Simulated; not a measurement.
**Calcium, bcc: HSE06 at the PBE geometry**

How do the levels change when part of the exchange is made exact, and what does it cost? Spin polarisation is left out. The geometry was relaxed under PBE beforehand and is kept. Exact exchange is dear, so the k-mesh is coarse, and PBE is run on the same mesh for comparison.

Program: an electronic-structure code. Level of theory: DFT, plane waves (420 eV) with PBE-made PAW files, scalar-relativistic; functionals as named at each step. These are calculated values, not measurements.

## (1) Starting point

It takes space group Im-3m (No. 229, cubic). The conventional cell has a = 4.384 Å, b = 4.384 Å, c = 4.384 Å, α = 90.00°, β = 90.00°, γ = 90.00°. Around Ca (site symmetry m-3m) lie 8 Ca at 3.80 Å.

Structure file:

```
Ca
1.0
    -2.19220    2.19220    2.19220
     2.19220   -2.19220    2.19220
     2.19220    2.19220   -2.19220
Ca
1
Direct
  0.00000 0.00000 0.00000
```

## (2) PBE on the coarse mesh

The run with PBE.

File input.yaml:

```yaml
crystal:
  lattice:
    - [-2.1921997273, 2.1921997273, 2.1921997273]
    - [2.1921997273, -2.1921997273, 2.1921997273]
    - [2.1921997273, 2.1921997273, -2.1921997273]
  atoms:
    - { symbol: Ca, position: [0.0, 0.0, 0.0] }
hamiltonian:
  xc: pbe
  pseudopotentials:
    kind: paw
    paw:
      Ca: "pseudopotentials/Ca.paw"
basis:
  ecutwfc: 420
  fft_grid_basis: typed
kpoints:
  mp_grid: { grid: [5, 5, 5], shift: [0, 0, 0] }
magnetization:
  spin_polarized: false
scf:
  occupations: { method: fermi_dirac, width: 0.1 }
output:
  write_density: true
  write_potential: true
  elf: true
  volumetric_format: npy
```

On the command line:

```
> dft run input.yaml --threads 4 --pin off --max-ram 8192MiB --backend cpu --events-out ev --progress --plain --runs-dir out
```

Log (excerpt; [...] marks lines left out):

```text
Warning: RAYON_NUM_THREADS=4 ignored (pool sized by the plan → 4); use --threads N
[...]
Pseudopotentials: kind: paw
Pseudopotential: Ca, paw, valence charge 10, recommended cutoff 420 eV (normal), <dir>
Functional definition: PBE
[...]
Crystal: 1 atoms, lattice volume = 42.141 Å³
Basis set: ecut = 420 eV, 791 PW (Γ)
Bands: 9, of which v1, the nominal top of the filled ones, is band 5 counted from 1 (4 counted from 0)
Symmetry: 48 space group operations
Space group: Im-3m (ITA 229), of the structure as read, at distance tolerance 3.5e-5 Å
k-points: 10 of 125
[...]
SCF iter   1: F=—  HF=-1816.863571 eV  |F-HF|=—  |Δ(HF+E_count)|=         —  Δρ=5.95e-4  dr2=6.56e-5  ethr=1.77e-3  ⟨swp⟩=5.5  Hψ=702  notcnv=0
[...]
SCF iter   6: F=-1816.863637 eV  HF=-1816.863637 eV  |F-HF|=4.04e-10  |Δ(HF+E_count)|=   1.29e-9  Δρ=1.38e-6  dr2=1.25e-9  ethr=1.20e-10  ⟨swp⟩=1.0  Hψ=226  notcnv=0
[...]
SCF converged after 6 iterations
Free energy (F): -1816.863637 eV
[...]
E sigma→0 (E₀):  -1816.840178 eV
Entropy (-TS):   -0.046917 eV (-46.917 meV/atom)
Fermi energy:    4.950915 eV
[...]
--- Band table (eV; the first three rows and the last of 10) ---
  k-point 0: bands = ["-37.0387", "-17.9548", "-17.9548", "-17.9548", "0.9354", "7.3091", "7.3091", "7.3091", "8.3708"]
[...]
```

It took 0.27 s on 4 threads of Arm Neoverse V1, shared host; peak memory 0.25 GiB.

Axes a, b and c in the maps are those of the conventional cell.

Density in the ac plane at y = 0.000 (fractional), which holds Ca.

Ten even steps from ' ' (0.05 e/Å³) to '@' (6.94 e/Å³):
```
%%%%**--..                              ..--**%%
**++==::..                              ..::==++
--::::..                                  ....::
....                                            
                                                
                                                
                                                
                                                
                                                
                                                
                                                
                                                
                                                
                                                
                                                
..                                            ..
--::....                                  ..::::
**++==::..                              ..::==++
%%%%**--..                              ..--**%%
@@@@##==::                              ::==##@@
```
Columns run along a and rows up along c, over one cell in 24 and 20 even steps from the bottom left corner. Atoms in the plane (fractional): Ca at (0.00, 0.00).

ELF in the same plane.

Values, 12 rows by 12 columns:
```
0.84 0.85 0.67 0.19 0.12 0.41 0.55 0.41 0.12 0.17 0.69 0.85
0.78 0.67 0.35 0.10 0.21 0.49 0.58 0.49 0.21 0.08 0.32 0.69
0.26 0.19 0.10 0.15 0.38 0.56 0.60 0.56 0.38 0.15 0.08 0.17
0.09 0.12 0.21 0.38 0.53 0.58 0.58 0.58 0.53 0.38 0.21 0.12
0.37 0.41 0.49 0.56 0.58 0.56 0.55 0.56 0.58 0.56 0.49 0.41
0.54 0.55 0.58 0.60 0.58 0.55 0.54 0.55 0.58 0.60 0.58 0.55
0.37 0.41 0.49 0.56 0.58 0.56 0.55 0.56 0.58 0.56 0.49 0.41
0.09 0.12 0.21 0.38 0.53 0.58 0.58 0.58 0.53 0.38 0.21 0.12
0.26 0.17 0.08 0.15 0.38 0.56 0.60 0.56 0.38 0.15 0.10 0.19
0.78 0.69 0.32 0.08 0.21 0.49 0.58 0.49 0.21 0.10 0.35 0.67
0.84 0.85 0.69 0.17 0.12 0.41 0.55 0.41 0.12 0.19 0.67 0.85
0.75 0.84 0.78 0.26 0.09 0.37 0.54 0.37 0.09 0.26 0.78 0.84
```
Columns run along a and rows up along c, over one cell in 12 and 12 even steps from the bottom left corner. Atoms in the plane (fractional): Ca at (0.00, 0.00).

Both are smooth PAW fields of the valence electrons: close to the nuclei they are not physical.

Maxima of ELF outside the ion cores: 0.60 between the atoms, 2.4 Å from Ca.

## (3) HSE06, coarse mesh

The run with HSE06.

input.yaml, as its differences from that of step 2:

```diff
@@ -8,3 +8,3 @@
 hamiltonian:
-  xc: pbe
+  xc: hse06
   pseudopotentials:
@@ -22,6 +22 @@
   occupations: { method: fermi_dirac, width: 0.1 }
-output:
-  write_density: true
-  write_potential: true
-  elf: true
-  volumetric_format: npy
```

On the command line:

```
> dft run input.yaml --threads 4 --pin off --max-ram 8192MiB --backend cpu --events-out ev --progress --plain --runs-dir out
```

Log (excerpt; [...] marks lines left out):

```text
Warning: RAYON_NUM_THREADS=4 ignored (pool sized by the plan → 4); use --threads N
[...]
[... 2 set-up lines as earlier in the session ...]
Functional definition: HSE06
[...]
Crystal: 1 atoms, lattice volume = 42.141 Å³
Basis set: ecut = 420 eV, 791 PW (Γ)
Bands: 9, of which v1, the nominal top of the filled ones, is band 5 counted from 1 (4 counted from 0)
[... 2 set-up lines as earlier in the session ...]
k-points: 10 of 125
[...]
SCF iter   1: F=—  HF=-1816.863762 eV  |F-HF|=—  |Δ(HF+E_count)|=         —  Δρ=7.49e-4  dr2=1.30e-4  ethr=1.77e-3  ⟨swp⟩=10.7  Hψ=556  notcnv=0
[...]
Frozen-core exchange: fock
[...]
SCF 2 stopped early in 6 iterations: F = -1817.605149 eV  dr2 = 4.05e-6
hybrid outer 1: dexx = +7.751e-3 eV, tail = 1.74e-5 eV
[...]
Frozen-core exchange: fock
[...]
SCF iter   2: F=-1817.605145 eV  HF=-1817.605145 eV  |F-HF|=1.60e-8  |Δ(HF+E_count)|=   1.58e-7  Δρ=1.04e-5  dr2=3.39e-8  ethr=3.26e-10  ⟨swp⟩=3.3  Hψ=397  notcnv=0
[...]
hybrid outer 2: dexx = +5.445e-7 eV, tail = 7.78e-8 eV, Δε = 4.31e-3 eV (about 4.08e-4 eV left of the loop's levels)
hybrid SCF converged: 2 outer / 8 inner (+7 warm-up), last move |dexx| = 5.44e-7 eV, tail = 7.78e-8 eV
Stability not checked: this state was not tested for a lower state beside it, because the functional holds exact exchange (a hybrid, or Hartree-Fock), whose exchange loop this test does not read (fock_operator; see scf.lower_state_search)
Free energy (F): -1817.605145 eV
Frozen-core exchange: fock
[...]
E sigma→0 (E₀):  -1817.583301 eV
Entropy (-TS):   -0.043687 eV (-43.687 meV/atom)
Fermi energy:    5.021572 eV
[...]
--- Band table (eV; the first three rows and the last of 10) ---
  k-point 0: bands = ["-40.6552", "-20.0700", "-20.0700", "-20.0700", "0.1738", "8.2566", "8.2566"]
[...]
  guard bands above this table: 2 of the run's 9 bands. The solve was not asked for them (output.publish_guard_bands: true or output.eigenvalues: true publishes all)
```

Run time: 2.3 s. Hardware: 4 threads of Arm Neoverse V1, shared host; peak memory 0.53 GiB.

## (4) Side by side

| functional | gap on the mesh | Fermi energy (eV) | SCF cycles | exchange loops | CPU time |
| --- | --- | --- | --- | --- | --- |
| PBE | none (levels filled in part) | 4.951 | 6 | - | 0.59 s |
| HSE06 | none (levels filled in part) | 5.022 | 15 | 2 | 6.8 s |

## (5) What came out

| quantity | value |
| --- | --- |
| PBE: gap | none (levels filled in part) |
| HSE06: gap | none (levels filled in part) |
| HSE06: SCF cycles, exchange loops | 15, 2 |
| HSE06: CPU time over that of PBE | 11 |
| HSE06: relative to fcc | +26 meV/atom |

In words: Both PBE and HSE06 leave levels filled in part. The hybrid took 11 times as much CPU time as PBE on the same settings. HSE06 needed 2 outer loops of the exchange operator. To compare with dense-mesh energies, the change of PBE from this mesh and smearing to its dense run (-4.7 meV/atom, from a run not shown) is added. Under HSE06 it lies 26 meV/atom above fcc (computed apart in the same way); on such meshes a few tens of meV are uncertain for metals. Absolute energies differ from functional to functional, by eV per atom at times, and say nothing by themselves.
